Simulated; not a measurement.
# Mg3CF2: a trial structure relaxed, part 2 of 3

The task: take a trial cell of Mg3CF2 to zero force and stress.

DFT PBE, scalar-relativistic, plane waves, PAW.

## (5) Spin check on a coarse mesh

input.yaml

```yaml
crystal:
  lattice:
    - [2.71929694, 0.0, 0.0]
    - [0.0, 2.71929694, 0.0]
    - [0.0, 0.0, 11.4505628442]
  atoms:
    - { symbol: Mg, position: [0.0, 0.0, 0.6346110696] }
    - { symbol: Mg, position: [0.0, 0.0, 0.0] }
    - { symbol: Mg, position: [0.0, 0.0, 0.3653889304] }
    - { symbol: C, position: [0.5, 0.5, 0.5], spin: 1.0 }
    - { symbol: F, position: [0.5, 0.5, 0.7356061469], spin: 1.0 }
    - { symbol: F, position: [0.5, 0.5, 0.2643938531], spin: 1.0 }
basis:
  ecutwfc: 420
kpoints:
  mp_grid: { grid: [6, 6, 2] }
hamiltonian:
  xc: pbe
scf:
  occupations: { method: gaussian, width: 0.1 }
  lower_state_search: "off"
output:
  forces: true
  stress: true
  eigenvalues: true
  populations: true
magnetization:
  spin_polarized: true
```

Run with:

```bash
> dft run input.yaml --threads 1 --pin off --max-ram 2048MiB --backend cpu --events-out ev --progress --plain --runs-dir out
```

What it wrote (excerpt; [...] marks lines left out):

```text
[...]
SCF converged after 21 iterations
Magnetization: 0.0000 μB (24.0000 up, 24.0000 down)
Absolute magnetization: 0.0000 μB (∫|ρ↑−ρ↓|, with the PAW one-centre terms)
Spin contamination: 0.0000 ħ² per cell (⟨S²⟩ above its minimum at these occupations)
[...]
        0.000000       0.089018       0.000000
        0.000000       0.000000       0.116722
  P = ⅓ Tr σ = 0.0983 GPa (0.983 kbar)
--- Band table (eV; the first three rows and the last of 40) ---
[...]
--- Löwdin populations: 6 sites ---
  site symbol       q [e]    m [muB]
     0     Mg      8.4785    -0.0000
     1     Mg      9.3294     0.0000
     2     Mg      8.4785    -0.0000
     3      C      5.4463     0.0000
     4      F      7.7548     0.0000
     5      F      7.7548     0.0000
  spilling = 0.015785 (of n_electrons = 48.000000)
```

Run time: 11 s. Hardware: 1 thread of AMD EPYC 7R43 (Zen 3), shared host; peak memory 0.43 GiB.

Site by site:

```tsv
atom	Löwdin electrons
Mg1	8.48
Mg2	9.33
Mg3	8.48
C4	5.45
F5	7.75
F6	7.75
```

The Löwdin counts miss 0.76 of the 48 electrons, which the atomic orbitals do not span, so they are no charges.

The same cell is solved with trial moments on C and F. The largest site moment that stays is 0.00 μB and the cell's total 0.00 μB. The workflow keeps spin only above 0.25 μB on a site, so the next run goes without spin.

## (6) Full relaxation

The end of the coarse run is made exact in the group found at a tolerance of 0.06 Å and reduced to its primitive cell.

input.yaml

```yaml
crystal:
  lattice:
    - [2.71929694, 0.0, 0.0]
    - [0.0, 2.71929694, 0.0]
    - [0.0, 0.0, 11.4505628442]
  atoms:
    - { symbol: Mg, position: [0.0, 0.0, 0.6346110696] }
    - { symbol: Mg, position: [0.0, 0.0, 0.0] }
    - { symbol: Mg, position: [0.0, 0.0, 0.3653889304] }
    - { symbol: C, position: [0.5, 0.5, 0.5] }
    - { symbol: F, position: [0.5, 0.5, 0.7356061469] }
    - { symbol: F, position: [0.5, 0.5, 0.2643938531] }
basis:
  ecutwfc: 420
kpoints:
  mp_grid: { grid: [14, 14, 4] }
hamiltonian:
  xc: pbe
scf:
  occupations: { method: gaussian, width: 0.1 }
output:
  forces: true
  stress: true
  eigenvalues: true
  write_density: true
  write_potential: true
  elf: true
  volumetric_format: npy
relax:
  adjacent_minimum: "off"
  f_tol: 0.01
  max_steps: 80
  cell: { stress_tol: 0.05 }
```

Run with:

```bash
> dft run input.yaml --threads 1 --pin off --max-ram 2048MiB --backend cpu --events-out ev --progress --plain --runs-dir out
```

What it wrote:

```text
Warning: RAYON_NUM_THREADS=1 ignored (pool sized by the plan → 1); use --threads N
[... 10 set-up lines as earlier in the session ...]
Crystal: 6 atoms, lattice volume = 84.672 Å³
Basis set: ecut = 420 eV, 1691 PW (Γ), exchange–correlation on 40×40×160 points (8 copies of the dense FFT grid, shifted against one another)
Bands: 30, of which v1, the nominal top of the filled ones, is band 24 counted from 1 (23 counted from 0)
[... 1 set-up line as earlier in the session ...]
Space group: P4/mmm (ITA 123), of the structure as read, at distance tolerance 4.4e-5 Å
k-points: 108 of 784
[... 10 set-up lines as earlier in the session ...]
SCF iter   1: F=—  HF=-7639.128462 eV  |F-HF|=—  |Δ(HF+E_count)|=         —  Δρ=1.17e-2  dr2=1.83e0  ethr=1.77e-3  ⟨swp⟩=6.0  Hψ=14508  notcnv=0  defer=3
preconditioner: auto → LDOS  [metal: Δε(μ)=0.053 eV  Ē_g=9.723 eV  σ=0.100 eV  W_gap=0.29  n_scr=20 (ndim 8)  ℏωp=18.0 eV  f_vac=0.070  D(μ)=1.00/eV (n_scr^D=4)  β→1.0]
SCF iter   2: F=—  HF=-7639.184811 eV  |F-HF|=—  |Δ(HF+E_count)|=   5.63e-2  Δρ=1.58e-2  dr2=2.87e0  ethr=1.77e-3  ⟨swp⟩=2.1  Hψ=5360  notcnv=0  defer=144
SCF iter   3: F=—  HF=-7639.010038 eV  |F-HF|=—  |Δ(HF+E_count)|=   1.75e-1  Δρ=4.25e-3  dr2=1.77e-1  ethr=1.77e-3  ⟨swp⟩=1.8  Hψ=4265  notcnv=0  defer=118
SCF iter   4: F=—  HF=-7638.994814 eV  |F-HF|=—  |Δ(HF+E_count)|=   1.52e-2  Δρ=7.61e-4  dr2=1.32e-3  ethr=3.69e-4  ⟨swp⟩=1.7  Hψ=3351  notcnv=0  defer=134
SCF iter   5: F=—  HF=-7638.994818 eV  |F-HF|=—  |Δ(HF+E_count)|=   3.41e-6  Δρ=6.43e-4  dr2=6.19e-4  ethr=2.76e-6  ⟨swp⟩=2.0  Hψ=4528  notcnv=0  defer=133
SCF iter   6: F=—  HF=-7638.994764 eV  |F-HF|=—  |Δ(HF+E_count)|=   5.37e-5  Δρ=1.92e-4  dr2=1.95e-4  ethr=1.29e-6  ⟨swp⟩=1.7  Hψ=3317  notcnv=0  defer=132
SCF iter   7: F=—  HF=-7638.994751 eV  |F-HF|=—  |Δ(HF+E_count)|=   1.32e-5  Δρ=4.22e-5  dr2=7.84e-6  ethr=4.07e-7  ⟨swp⟩=1.0  Hψ=3090  notcnv=0  defer=132
SCF iter   8: F=—  HF=-7638.994538 eV  |F-HF|=—  |Δ(HF+E_count)|=   2.13e-4  Δρ=6.69e-6  dr2=1.63e-7  ethr=1.63e-8  ⟨swp⟩=2.0  Hψ=4055  notcnv=0  defer=131
SCF iter   9: F=-7638.994538 eV  HF=-7638.994538 eV  |F-HF|=7.58e-9  |Δ(HF+E_count)|=   2.55e-8  Δρ=2.24e-6  dr2=1.03e-8  ethr=2.08e-10  ⟨swp⟩=12.9  Hψ=20624  notcnv=0
SCF 1 converged in 9 iterations: F = -7638.994538 eV  dr2 = 1.03e-8
relax step   1: F+E_penalty+E_count = -7638.99453808 eV  Δ(F+E_penalty+E_count) = +0.000e0 eV  max|allowed force component| = 2.217e-1 eV/Å  Δτ_max = 0.0000 Å  P = +0.227 GPa  Ω = 84.672 Å³  (9 SCF iters, dr2 threshold 1.00e-7 eV, accepted)
Crystal: 6 atoms, lattice volume = 85.059 Å³
Basis set: ecut = 420 eV, 1697 PW (Γ), exchange–correlation on 40×40×160 points (8 copies of the dense FFT grid, shifted against one another)
Initial density: handed on by an earlier stage of this run
Initial wavefunctions: those handed on with the density
iter 1 solved again at ethr=2.08e-4 eV; its pass at ethr=3.10e-3 eV (dr2=1.00e-1 eV) is discarded
SCF iter   1: F=—  HF=-7639.006646 eV  |F-HF|=—  |Δ(HF+E_count)|=         —  Δρ=6.97e-3  dr2=9.97e-2  ethr=2.08e-4  ⟨swp⟩=1.1  Hψ=15902  notcnv=0
preconditioner: auto → LDOS  [metal: Δε(μ)=0.018 eV  Ē_g=9.521 eV  σ=0.100 eV  W_gap=0.10  n_scr=20 (ndim 8)  ℏωp=18.0 eV  f_vac=0.083  D(μ)=0.94/eV (n_scr^D=4)  β→1.0]
SCF iter   2: F=—  HF=-7638.994719 eV  |F-HF|=—  |Δ(HF+E_count)|=   1.19e-2  Δρ=3.39e-3  dr2=1.69e-2  ethr=2.08e-4  ⟨swp⟩=2.0  Hψ=4856  notcnv=0
SCF iter   3: F=—  HF=-7638.991058 eV  |F-HF|=—  |Δ(HF+E_count)|=   3.66e-3  Δρ=9.16e-4  dr2=6.55e-4  ethr=3.52e-5  ⟨swp⟩=2.0  Hψ=4430  notcnv=0  defer=2
SCF iter   4: F=—  HF=-7638.990935 eV  |F-HF|=—  |Δ(HF+E_count)|=   1.23e-4  Δρ=2.48e-4  dr2=6.02e-5  ethr=1.36e-6  ⟨swp⟩=2.0  Hψ=4365  notcnv=0  defer=2
SCF iter   5: F=—  HF=-7638.990725 eV  |F-HF|=—  |Δ(HF+E_count)|=   2.10e-4  Δρ=3.72e-5  dr2=7.85e-7  ethr=1.25e-7  ⟨swp⟩=2.0  Hψ=4168  notcnv=0  defer=2
SCF iter   6: F=-7638.990725 eV  HF=-7638.990725 eV  |F-HF|=7.29e-8  |Δ(HF+E_count)|=   1.69e-7  Δρ=1.07e-5  dr2=6.05e-8  ethr=1.25e-9  ⟨swp⟩=11.1  Hψ=23031  notcnv=0
SCF 2 converged in 6 iterations: F = -7638.990725 eV  dr2 = 6.05e-8
relax step   2: F+E_penalty+E_count = -7638.99072517 eV  Δ(F+E_penalty+E_count) = +3.813e-3 eV  max|allowed force component| = 2.340e-1 eV/Å  Δτ_max = 0.0334 Å  P = +0.547 GPa  Ω = 85.059 Å³  energy of the carried Pulay correction = -8.196e-4 eV  (6 SCF iters, dr2 threshold 6.00e-7 eV, rejected (line search))
Crystal: 6 atoms, lattice volume = 84.847 Å³
iter 1 solved again at ethr=4.24e-4 eV; its pass at ethr=3.10e-3 eV (dr2=2.04e-1 eV) is discarded
SCF iter   1: F=—  HF=-7639.025845 eV  |F-HF|=—  |Δ(HF+E_count)|=         —  Δρ=6.67e-3  dr2=2.03e-1  ethr=4.24e-4  ⟨swp⟩=1.1  Hψ=14057  notcnv=0
preconditioner: auto → LDOS  [metal: Δε(μ)=0.045 eV  Ē_g=9.590 eV  σ=0.100 eV  W_gap=0.25  n_scr=20 (ndim 8)  ℏωp=18.0 eV  f_vac=0.078  D(μ)=1.12/eV (n_scr^D=4)  β→1.0]
SCF iter   2: F=—  HF=-7639.007239 eV  |F-HF|=—  |Δ(HF+E_count)|=   1.86e-2  Δρ=3.85e-3  dr2=1.11e-2  ethr=4.24e-4  ⟨swp⟩=2.0  Hψ=5329  notcnv=0  defer=9
SCF iter   3: F=—  HF=-7639.003327 eV  |F-HF|=—  |Δ(HF+E_count)|=   3.91e-3  Δρ=1.87e-3  dr2=2.19e-3  ethr=2.31e-5  ⟨swp⟩=2.0  Hψ=5044  notcnv=0  defer=14
SCF iter   4: F=—  HF=-7639.002712 eV  |F-HF|=—  |Δ(HF+E_count)|=   6.15e-4  Δρ=4.60e-4  dr2=1.70e-4  ethr=4.56e-6  ⟨swp⟩=2.0  Hψ=4476  notcnv=0  defer=15
SCF iter   5: F=—  HF=-7639.002678 eV  |F-HF|=—  |Δ(HF+E_count)|=   3.39e-5  Δρ=6.83e-5  dr2=9.34e-6  ethr=3.53e-7  ⟨swp⟩=2.0  Hψ=4220  notcnv=0  defer=15
SCF iter   6: F=—  HF=-7639.002454 eV  |F-HF|=—  |Δ(HF+E_count)|=   2.25e-4  Δρ=1.64e-5  dr2=2.54e-7  ethr=1.95e-8  ⟨swp⟩=2.0  Hψ=4025  notcnv=0  defer=15
SCF iter   7: F=—  HF=-7639.002454 eV  |F-HF|=—  |Δ(HF+E_count)|=   2.15e-7  Δρ=2.69e-6  dr2=1.51e-8  ethr=5.29e-10  ⟨swp⟩=2.0  Hψ=4335  notcnv=0  defer=16
SCF iter   8: F=—  HF=-7639.002454 eV  |F-HF|=—  |Δ(HF+E_count)|=   1.60e-8  Δρ=8.63e-7  dr2=1.30e-9  ethr=3.15e-11  ⟨swp⟩=2.0  Hψ=4702  notcnv=0  defer=16
SCF iter   9: F=-7639.002454 eV  HF=-7639.002454 eV  |F-HF|=2.27e-11  |Δ(HF+E_count)|=  8.35e-10  Δρ=2.18e-7  dr2=5.68e-11  ethr=1.00e-12  ⟨swp⟩=8.5  Hψ=18422  notcnv=0
the search or the solves at the SCF's close seem to have found levels that the self-consistency loop had missed (the run counts 2). By its estimate they hold under 1e-12 electrons; where the run keeps them, the occupations were computed again with them
SCF 3 converged in 9 iterations: F = -7639.002454 eV  dr2 = 5.68e-11
relax step   3: F+E_penalty+E_count = -7639.00245405 eV  Δ(F+E_penalty+E_count) = -7.916e-3 eV  max|allowed force component| = 7.871e-2 eV/Å  Δτ_max = 0.0126 Å  P = +0.070 GPa  Ω = 84.847 Å³  energy of the carried Pulay correction = -3.707e-4 eV  (9 SCF iters, accepted)
[... 12 lines left out ...]
relax step   4: F+E_penalty+E_count = -7639.00684949 eV  Δ(F+E_penalty+E_count) = -4.395e-3 eV  max|allowed force component| = 4.443e-2 eV/Å  Δτ_max = 0.0344 Å  P = +0.056 GPa  Ω = 84.025 Å³  energy of the carried Pulay correction = +1.378e-3 eV  (7 SCF iters, dr2 threshold 5.61e-7 eV, accepted)
[... 10 lines left out ...]
relax step   5: F+E_penalty+E_count = -7639.00714706 eV  Δ(F+E_penalty+E_count) = -2.976e-4 eV  max|allowed force component| = 6.851e-4 eV/Å  Δτ_max = 0.0072 Å  P = -0.094 GPa  Ω = 84.048 Å³  energy of the carried Pulay correction = +1.329e-3 eV  (6 SCF iters, dr2 threshold 1.23e-7 eV, accepted)
[... 10 lines left out ...]
relax step   6: F+E_penalty+E_count = -7639.00744665 eV  Δ(F+E_penalty+E_count) = -2.996e-4 eV  max|allowed force component| = 3.325e-3 eV/Å  Δτ_max = 0.0024 Å  P = -0.037 GPa  Ω = 83.926 Å³  energy of the carried Pulay correction = +1.589e-3 eV  (6 SCF iters, dr2 threshold 3.74e-8 eV, accepted)
[... 10 lines left out ...]
relax step   7: F+E_penalty+E_count = -7639.00608571 eV  Δ(F+E_penalty+E_count) = +1.361e-3 eV  max|allowed force component| = 3.300e-3 eV/Å  Δτ_max = 0.0000 Å  P = -0.068 GPa  Ω = 83.926 Å³  stress off target by 1.03e-1 GPa  SCF on the basis re-selected at this cell (its energy is not comparable with the rows above)  (6 SCF iters)
[... 11 lines left out ...]
relax step   8: F+E_penalty+E_count = -7639.00661678 eV  Δ(F+E_penalty+E_count) = -5.311e-4 eV  max|allowed force component| = 7.551e-4 eV/Å  Δτ_max = 0.0059 Å  P = -0.007 GPa  Ω = 83.715 Å³  energy of the carried Pulay correction = +4.739e-4 eV  (6 SCF iters, dr2 threshold 2.65e-8 eV, accepted)
Basis set: ecut = 420 eV, 1673 PW (Γ), exchange–correlation on 40×40×150 points (8 copies of the dense FFT grid, shifted against one another)
iter 1 solved again at ethr=3.73e-8 eV; its pass at ethr=3.10e-3 eV (dr2=1.79e-5 eV) is discarded
SCF iter   1: F=—  HF=-7639.006618 eV  |F-HF|=—  |Δ(HF+E_count)|=         —  Δρ=1.99e-5  dr2=5.27e-8  ethr=3.73e-8  ⟨swp⟩=3.4  Hψ=23440  notcnv=0
preconditioner: auto → LDOS  [metal: Δε(μ)=0.035 eV  Ē_g=9.556 eV  σ=0.100 eV  W_gap=0.20  n_scr=20 (ndim 8)  ℏωp=18.1 eV  f_vac=0.066  D(μ)=0.87/eV (n_scr^D=4)  β→1.0]
SCF iter   2: F=—  HF=-7639.006183 eV  |F-HF|=—  |Δ(HF+E_count)|=   4.34e-4  Δρ=8.53e-6  dr2=2.73e-8  ethr=1.10e-10  ⟨swp⟩=2.8  Hψ=6111  notcnv=0
SCF iter   3: F=—  HF=-7639.006183 eV  |F-HF|=—  |Δ(HF+E_count)|=   8.81e-9  Δρ=4.47e-6  dr2=9.85e-9  ethr=5.68e-11  ⟨swp⟩=2.0  Hψ=4492  notcnv=0
SCF iter   4: F=—  HF=-7639.006183 eV  |F-HF|=—  |Δ(HF+E_count)|=  1.85e-10  Δρ=1.03e-6  dr2=5.65e-10  ethr=2.05e-11  ⟨swp⟩=2.0  Hψ=4206  notcnv=0
SCF iter   5: F=-7639.006183 eV  HF=-7639.006183 eV  |F-HF|=1.00e-11  |Δ(HF+E_count)|=  2.40e-10  Δρ=2.37e-7  dr2=2.58e-11  ethr=1.00e-12  ⟨swp⟩=5.1  Hψ=16108  notcnv=0
SCF 9 converged in 5 iterations: F = -7639.006183 eV  dr2 = 2.58e-11
relax step   9: F+E_penalty+E_count = -7639.00618314 eV  Δ(F+E_penalty+E_count) = +4.336e-4 eV  max|allowed force component| = 6.541e-4 eV/Å  Δτ_max = 0.0000 Å  P = -0.014 GPa  Ω = 83.715 Å³  stress off target by 1.49e-2 GPa  SCF on the basis re-selected at this cell (its energy is not comparable with the rows above)  (5 SCF iters)
basis re-selected at this cell: Δ(F+E_penalty+E_count) = +4.336e-4 eV, ΔP = -0.006 GPa vs the last step (what re-selecting the basis moved, of the pressure what is left beyond the Pulay correction that the steps carried, after the strain that the cell walked since its last selection, with what the two solves' SCF thresholds leave and, on support functions, any second-order correction that the steps lacked; it is no measure of the basis error at this ecutwfc). The dense FFT grid was sized anew with the basis: this SCF ran on 20×20×75 points, the steps before it on 20×20×80, so part of this shift can come from that change (see relax.cell in the input reference). This SCF's stress stands 1.49e-2 GPa from its target on what of the cell is left free (relax.cell.stress_tol is 5.00e-2 GPa) and its largest allowed force component is 6.54e-4 eV/Å (relax.f_tol is 1.00e-2 eV/Å): within both
SCF converged after 5 iterations
Free energy (F): -7639.006183 eV
Harris-Foulkes:  -7639.006183 eV  (|F-HF|=1.00e-11)
Internal energy: -7639.001813 eV  (E = F + TS)
E sigma→0 (E₀):  -7639.003998 eV
Entropy (-TS):   -0.004370 eV (-0.728 meV/atom)
Fermi energy:    6.752131 eV
--- Per-component energies (eV) ---
  E_band       = -1110.240343
  E_kinetic    = 724.370868
  E_local      = -6777.012247  (includes V_loc(G=0)·N_el)
  E_nonlocal   = 460.521429
  E_hartree    = 2539.737376
  E_xc         = -294.462123
  E_vxc        = -376.070877  (∫ρ·V_xc dr)
  E_paw        = -1376.254151  (= ΣΔE_a)
  E_vpaw       = -221.528521  (= ΣTr[D̂ρ^β])
  E_aug_tail   = 0.004032  (compensation charges beyond the density's cutoff)
  E_ewald      = -2915.906997
  E_smearing   = -0.004370  (= −TS)
  E_closure    = -0.000000  (closes the sum)
  Σ components = -7639.006183   (vs F -7639.006183, Δ=0.00e0)
--- Forces (eV/Å), atoms counted from 1 ---
  atom   1  Mg     0.00000000     0.00000000    -0.00065412
  atom   2  Mg     0.00000000     0.00000000     0.00000000
  atom   3  Mg     0.00000000     0.00000000     0.00065412
  atom   4  C     -0.00000000    -0.00000000     0.00000000
  atom   5  F      0.00000000     0.00000000    -0.00006149
  atom   6  F      0.00000000     0.00000000     0.00006149
  max |Σ_I F_I| component: 1.36e-20 eV/Å
--- Stress (GPa, compression-positive) ---
       -0.013360       0.000000       0.000000
        0.000000      -0.013360       0.000000
        0.000000       0.000000      -0.014928
  P = ⅓ Tr σ = -0.0139 GPa (-0.139 kbar)
--- Band table (eV; the first three rows and the last of 108) ---
  k-point 0: bands = ["-69.6933", "-69.3373", "-69.3362", "-36.5047", "-36.3769", "-36.3769", "-36.0795", "-36.0628", "-36.0563", "-36.0563", "-36.0550", "-36.0550", "-17.9044", "-17.9022", "-5.1665", "-0.5113", "0.1531", "1.6530", "1.6530", "1.6547", "1.6547", "1.8907", "3.6246", "7.2297", "8.7532", "8.7532", "8.9310", "11.4099", "13.5421", "15.8056"]
  k-point 1: bands = ["-69.6933", "-69.3373", "-69.3362", "-36.5047", "-36.3769", "-36.3769", "-36.0795", "-36.0628", "-36.0563", "-36.0563", "-36.0550", "-36.0550", "-17.9043", "-17.9023", "-5.1663", "-0.5751", "0.3076", "1.6530", "1.6530", "1.6547", "1.6547", "1.6954", "3.8013", "6.9797", "8.7532", "8.7532", "9.3388", "10.9676", "14.0218", "15.7255"]
  k-point 2: bands = ["-69.6933", "-69.3373", "-69.3362", "-36.5047", "-36.3769", "-36.3769", "-36.0795", "-36.0628", "-36.0563", "-36.0563", "-36.0550", "-36.0550", "-17.9042", "-17.9024", "-5.1661", "-0.6251", "0.4774", "1.4881", "1.6530", "1.6530", "1.6548", "1.6548", "3.9697", "6.7635", "8.7532", "8.7532", "10.0982", "10.1843", "14.7470", "15.2626"]
  k-point 107: bands = ["-69.6770", "-69.3209", "-69.3199", "-36.4875", "-36.4542", "-36.4542", "-36.1337", "-36.1337", "-36.1317", "-36.1317", "-36.0578", "-36.0434", "-17.2665", "-17.2662", "-0.6766", "-0.1453", "-0.1453", "-0.1236", "-0.1236", "1.0722", "1.6398", "3.8353", "3.8353", "7.1397", "10.1228", "10.1228", "10.5823", "10.7791", "12.2922", "12.7357"]
--- Relaxed structure (7 steps of the walk, 6 accepted, 2 SCFs on fresh bases) ---
  F+E_penalty+E_count = -7639.00618314 eV   max|allowed force component| = 6.541e-4 eV/Å   (the final SCF, on the basis selected at the relaxed cell)
  cell:  # Å, volume = 83.7151 Å³
    - [2.731908122118242, -8.199545646660502e-35, 0.0]
    - [-8.199545646660502e-35, 2.731908122118242, 0.0]
    - [0.0, 0.0, 11.216865186607532]
  atoms:
    - { symbol: Mg, position: [6.419627998629498e-35, 3.273791258054907e-36, 0.6345288250467811] }
    - { symbol: Mg, position: [-2.434478787988084e-34, 2.9141353170291564e-35, -1.2624732218989337e-20] }
    - { symbol: Mg, position: [4.455353243796554e-35, -6.962570140370293e-36, 0.36547117495321885] }
    - { symbol: C, position: [0.5000000000000001, 0.5000000000000001, 0.5] }
    - { symbol: F, position: [0.5000000000000001, 0.5000000000000001, 0.7399687599310992] }
    - { symbol: F, position: [0.5000000000000001, 0.5000000000000001, 0.2600312400689008] }
```

It took 2 min on 1 thread of AMD EPYC 7R43 (Zen 3), shared host; peak memory 0.53 GiB.

Relaxation path:

| step | energy from step 1 (eV/cell) | largest force component (eV/Å) | pressure (GPa) | volume (Å³) |
| --- | --- | --- | --- | --- |
| 1 | 0.0000 | 0.2217 | 0.23 | 84.67 |
| 2 | 0.0038 | 0.2340 | 0.55 | 85.06 |
| 3 | -0.0079 | 0.0787 | 0.07 | 84.85 |
| 4 | -0.0123 | 0.0444 | 0.06 | 84.02 |
| 5 | -0.0126 | 0.0007 | -0.09 | 84.05 |
| 6 | -0.0129 | 0.0033 | -0.04 | 83.93 |
| 7 | -0.0115 | 0.0033 | -0.07 | 83.93 |
| 8 | -0.0121 | 0.0008 | -0.01 | 83.72 |
| 9 | -0.0116 | 0.0007 | -0.01 | 83.72 |

Step 1 is the start. Steps 7, 9 each repeat the geometry before them on a plane-wave basis chosen anew, so the energy can jump there without any move. Step 2 was tried and not accepted.

|  | before | after | change |
| --- | --- | --- | --- |
| a (Å) | 2.719 | 2.732 | +0.5 % |
| b (Å) | 2.719 | 2.732 | +0.5 % |
| c (Å) | 11.451 | 11.217 | -2.0 % |
| volume (Å³/atom) | 14.11 | 13.95 | -1.1 % |
| shortest distance (Å) | 2.244 | 2.265 | +0.9 % |
| space group (0.01 Å) | P4/mmm | P4/mmm | same |

Forces and stress were held to the start's 16 operations: a distortion of lower symmetry was not tested.

Density in a lattice plane of the grid's cell (edges 2.73 and 11.22 Å, at 0.500 of the third edge), which holds C and F.

Ten even steps from ' ' (0.03 e/Å³) to '@' (12.84 e/Å³):
```
            
            
            
      ..    
    --@@--  
    ..--..  
            
            
      ..    
      ..    
      ..    
            
            
    ..--..  
    --@@--  
      ..    
            
            
            
            
```
Columns run along the first of these edges and rows up along the second, over one cell in 6 and 20 even steps from the bottom left corner. Atoms in the plane (fractional): C at (0.50, 0.50), F at (0.50, 0.74), F at (0.50, 0.26).

ELF in the same plane.

Values, 12 rows by 6 columns:
```
0.56 0.53 0.44 0.39 0.44 0.53
0.02 0.07 0.29 0.43 0.29 0.07
0.03 0.53 0.79 0.51 0.79 0.53
0.07 0.17 0.41 0.54 0.41 0.17
0.32 0.54 0.77 0.83 0.77 0.54
0.27 0.62 0.56 0.07 0.56 0.62
0.32 0.54 0.77 0.83 0.77 0.54
0.07 0.17 0.41 0.54 0.41 0.17
0.03 0.53 0.79 0.51 0.79 0.53
0.02 0.07 0.29 0.43 0.29 0.07
0.56 0.53 0.44 0.39 0.44 0.53
0.78 0.81 0.84 0.84 0.84 0.81
```
Columns run along the first of these edges and rows up along the second, over one cell in 6 and 12 even steps from the bottom left corner. Atoms in the plane (fractional): C at (0.50, 0.50), F at (0.50, 0.74), F at (0.50, 0.26).

Both are smooth fields of the valence electrons: close to the nuclei they are not physical.

Maxima of ELF outside the ion cores: 0.90 beside C, off the lines to its neighbours, 0.7 Å from C; 0.84 between the atoms, 1.7 Å from Mg; 0.84 in the shell around F, 0.6 Å from F.

[end of part 2 of 3]
